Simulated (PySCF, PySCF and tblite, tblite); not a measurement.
# C₇H₈O₃: a path driven as a shift of bonds, and NMR exchange, part 2 of 2

PySCF and tblite. Atoms count from 0. Earlier steps stand in the parts before.

## 10. Shieldings, end: PBE/pcSseg-1

The job: settings as JSON, then the geometry in Å.

```
{"job": {"kind": "nmr", "xc": "PBE", "basis": "pcSseg-1", "pop": false}, "charge": 0, "multiplicity": 1}
C      2.892145     2.204610     0.807904
O      1.807499     1.327128     0.985743
C      1.879897     0.153445     0.298439
C      0.931889    -0.772347     0.361341
C     -0.317119    -0.617796     1.183959
C     -1.500786    -0.796767     0.377988
C     -2.457726    -0.965631    -0.332932
C     -3.648117    -1.141134    -1.111600
O     -3.369910    -1.492055    -2.378549
O     -4.770586    -0.997689    -0.700018
H      2.672807     3.088443     1.404310
H      3.003342     2.495416    -0.242082
H      3.828922     1.756277     1.156478
H      2.769137     0.007511    -0.304875
H      1.039185    -1.681401    -0.206879
H     -0.333442     0.377464     1.633539
H     -0.336316    -1.362879     1.987449
H     -4.195427    -1.601103    -2.875548
```

Standard output:

```text
coarse grid: 15824 points
cycle   1  E = -496.1301823035  dE =  1.567e+00  |g| = 1.178e+00  |ddm| = 4.318e+00
cycle   2  E = -495.0901676261  dE =  1.040e+00  |g| = 2.526e+00  |ddm| = 4.163e+00
cycle   3  E = -496.2665995402  dE = -1.176e+00  |g| = 7.811e-01  |ddm| = 3.655e+00
cycle   4  E = -496.3894997920  dE = -1.229e-01  |g| = 1.772e-01  |ddm| = 7.292e-01
cycle   5  E = -496.3922267277  dE = -2.727e-03  |g| = 1.164e-01  |ddm| = 2.295e-01
cycle   6  E = -496.3943644254  dE = -2.138e-03  |g| = 6.613e-02  |ddm| = 1.358e-01
cycle   7  E = -496.3954399243  dE = -1.075e-03  |g| = 1.375e-02  |ddm| = 5.351e-02
cycle   8  E = -496.3954829724  dE = -4.305e-05  |g| = 3.442e-03  |ddm| = 1.630e-02
cycle   9  E = -496.3954854708  dE = -2.498e-06  |g| = 1.255e-03  |ddm| = 3.772e-03
final grid: 155056 points
cycle  10  E = -496.5196534917  dE =  5.591e-06  |g| = 2.398e-02  |ddm| = 8.475e-02
cycle  11  E = -496.5191731507  dE =  4.803e-04  |g| = 5.490e-02  |ddm| = 6.652e-02
cycle  12  E = -496.5197293767  dE = -5.562e-04  |g| = 1.283e-02  |ddm| = 5.459e-02
cycle  13  E = -496.5197650550  dE = -3.568e-05  |g| = 1.900e-03  |ddm| = 1.038e-02
cycle  14  E = -496.5197657171  dE = -6.622e-07  |g| = 6.010e-04  |ddm| = 1.751e-03
cycle  15  E = -496.5197657760  dE = -5.890e-08  |g| = 4.184e-04  |ddm| = 6.559e-04
cycle  16  E = -496.5197658146  dE = -3.857e-08  |g| = 7.103e-05  |ddm| = 3.322e-04
cycle  17  E = -496.5197658155  dE = -8.505e-10  |g| = 3.504e-05  |ddm| = 9.327e-05
cycle  18  E = -496.5197658158  dE = -3.024e-10  |g| = 7.998e-06  |ddm| = 3.454e-05
converged SCF energy = -496.5197658158

GIAO shielding tensors (ppm)
atom      isotropic    diamagn.    paramagn.     s11        s22        s33       span
  0 C      120.727     241.144    -120.417     87.291     93.183    181.706     94.415
  1 O      225.538     401.395    -175.857    107.153    274.504    294.956    187.803
  2 C       29.546     253.986    -224.440    -55.948     60.948     83.636    139.584
  3 C       78.061     257.465    -179.404    -12.911    103.227    143.866    156.777
  4 C      164.116     252.094     -87.978    146.711    164.293    181.344     34.632
  5 C       86.275     262.109    -175.834     -1.199     16.012    244.013    245.212
  6 C      105.926     250.875    -144.949     24.788     32.733    260.258    235.470
  7 C       28.813     251.445    -222.632    -67.793     72.409     81.822    149.615
  8 O      106.996     388.536    -281.540    -43.582    125.172    239.398    282.979
  9 O     -108.439     401.765    -510.204   -337.728   -226.839    239.250    576.978
 10 H       27.599      27.367       0.233     23.954     25.696     33.148      9.195
 11 H       27.795      28.400      -0.605     24.239     25.739     33.407      9.168
 12 H       27.792      25.883       1.910     24.276     25.520     33.581      9.305
 13 H       25.467      32.434      -6.967     23.267     25.041     28.093      4.826
 14 H       27.048      32.965      -5.917     24.851     26.898     29.395      4.544
 15 H       27.680      31.682      -4.001     22.428     28.195     32.418      9.990
 16 H       28.632      27.518       1.115     23.249     27.712     34.935     11.685
 17 H       25.717      27.729      -2.012     20.224     23.793     33.133     12.908
```

It took 71 s on 1 thread of Arm Neoverse N1, shared host; peak memory 0.79 GiB.

In short: HOMO -5.51 eV, LUMO -1.84 eV; dipole 4.38 D.

## 11. Kinetics and line shapes

The job: settings as JSON, then the geometry in Å.

```
{"job": {"smiles": "CO/C=C\\CC#CC(=O)O", "charge": 0, "mult": 1, "motion": "shift", "what": "1,3-shift across a carboxyl group", "atoms": [17, 9, 8], "drives": [{"terms": [["d", [17, 9], 1], ["d", [17, 8], -1]], "neg": true, "n": 14}], "study": "path", "level": {"kind": "nmr", "xc": "PBE", "basis": "pcSseg-1"}, "fields": [80, 200, 600], "first": 5, "seed": 65, "kind": "path"}, "charge": 0, "multiplicity": 1}
C      2.866947     2.241444     0.838751
O      1.806261     1.334362     1.012717
C      1.949668     0.133923     0.384977
C      1.010899    -0.802869     0.408302
C     -0.310266    -0.627925     1.104470
C     -1.407018    -0.840045     0.190506
C     -2.304048    -1.029848    -0.589710
C     -3.344853    -1.258647    -1.548054
O     -3.167401    -1.576580    -2.695867
O     -4.565615    -1.077157    -1.016798
H      2.612240     3.126766     1.418649
H      2.984102     2.520064    -0.213827
H      3.811562     1.826728     1.206812
H      2.890323    -0.025343    -0.130372
H      1.178122    -1.735432    -0.104531
H     -0.371698     0.382064     1.515740
H     -0.405132    -1.345549     1.927122
H     -5.242853    -1.239638    -1.691659
```

Standard output:

```text
stationary points (kcal/mol above the start)
  n  kind          group   xTB      DFT    lowest mode
  0  minimum      C1       0.00     0.00      12.7
  1  saddle       C1      33.43    27.68   -1772.2
  2  minimum      C1       0.05    -0.00      13.5

GFN2-xTB energies: T/K, barrier G, reaction G (kcal/mol), k forward, k back (1/s)
 150.00    30.43     0.06   1.43e-32   1.74e-32
 200.00    30.45     0.07   2.22e-21   2.61e-21
 250.00    30.48     0.07   1.18e-14   1.37e-14
 298.15    30.52     0.08   2.66e-10   3.04e-10
 350.00    30.57     0.08   5.97e-07   6.74e-07
 400.00    30.63     0.09   0.000154   0.000172
 500.00    30.78     0.10      0.367      0.408

PBE/pcSseg-1 + D3(BJ) energies: T/K, barrier G, reaction G (kcal/mol), k forward, k back (1/s)
 150.00    24.68     0.01   3.48e-24    3.6e-24
 200.00    24.70     0.02   4.31e-15    4.5e-15
 250.00    24.72     0.02   1.27e-09   1.33e-09
 298.15    24.76     0.03   4.41e-06   4.63e-06
 350.00    24.81     0.04    0.00234    0.00247
 400.00    24.87     0.04      0.214      0.226
 500.00    25.02     0.06        120        127
```

Barriers by level (kcal/mol; entropies in cal/(mol K)). Zero-point and thermal terms come from xTB in every row. ΔG‡ leaves symmetry out; the rate counts one path; effective ΔG‡, where given, is the barrier that would give that rate by Eyring's equation alone:

| level | ΔE‡ | with zero-point | ΔH‡ | ΔS‡ | ΔG‡ (298 K) | ΔE of reaction | k at 298 K (1/s) | effective ΔG‡ |
| --- | --- | --- | --- | --- | --- | --- | --- | --- |
| GFN2-xTB | 33.43 | 30.41 | 30.24 | -0.9 | 30.52 | 0.05 | 2.7e-10 | 30.52 |
| PBE/pcSseg-1 + D3(BJ) | 27.68 | 24.65 | 24.49 | -0.9 | 24.76 | 0.00 | 4.4e-06 | 24.76 |

Sites that the driver pairs across this motion, and where their lines would merge (no couplings; faster rotations or exchange between molecules can average them sooner):

| nucleus | sites: shielding (ppm) | proton frequency (MHz) | spread (Hz) | coalescence (K) | lines at 298 K |
| --- | --- | --- | --- | --- | --- |
| 17O | O8: -110.9; O8 (end): 107.0 | 600 | 17730 | 644 | – |
| 17O | O9: 106.9; O9 (end): -108.4 | 600 | 17520 | 644 | – |
| 13C | C5: 86.7; C5 (end): 86.3 | 600 | 62 | 500 | – |
| 13C | C6: 106.2; C6 (end): 105.9 | 600 | 48 | 495 | – |
| 1H | H14: 26.98; H14 (end): 27.05 | 600 | 40 | 492 | – |
| 1H | H16: 28.69; H16 (end): 28.63 | 600 | 32 | 487 | – |
| 1H | H15: 27.72; H15 (end): 27.68 | 600 | 24 | 482 | – |

Rows that set an atom against itself at the end compare its shielding in the two forms.

Lines of quadrupolar nuclei are broad, so their coalescence could hardly be seen.

## 12. Outcome

The summary covers parts 1 to 2.

| quantity | value |
| --- | --- |
| barrier (PBE/pcSseg-1 + D3(BJ)) | ΔE‡ 27.7, ΔG‡(298 K) 24.8 kcal/mol |
| barrier (GFN2-xTB) | ΔE‡ 33.4 kcal/mol |
| rate at 298 K | 4.4e-06 s⁻¹ |
| end of the path | 0.0 kcal/mol from the start |

**Reading.** DFT puts the top 27.7 kcal/mol above the start (xTB: 33.4); the rate from the DFT barrier is 4.4e-06 s⁻¹ at 298 K. An error of 1.4 kcal/mol changes that rate tenfold. The moving atom is hydrogen and the barrier is narrow, so tunnelling, which is left out, should speed the exchange.
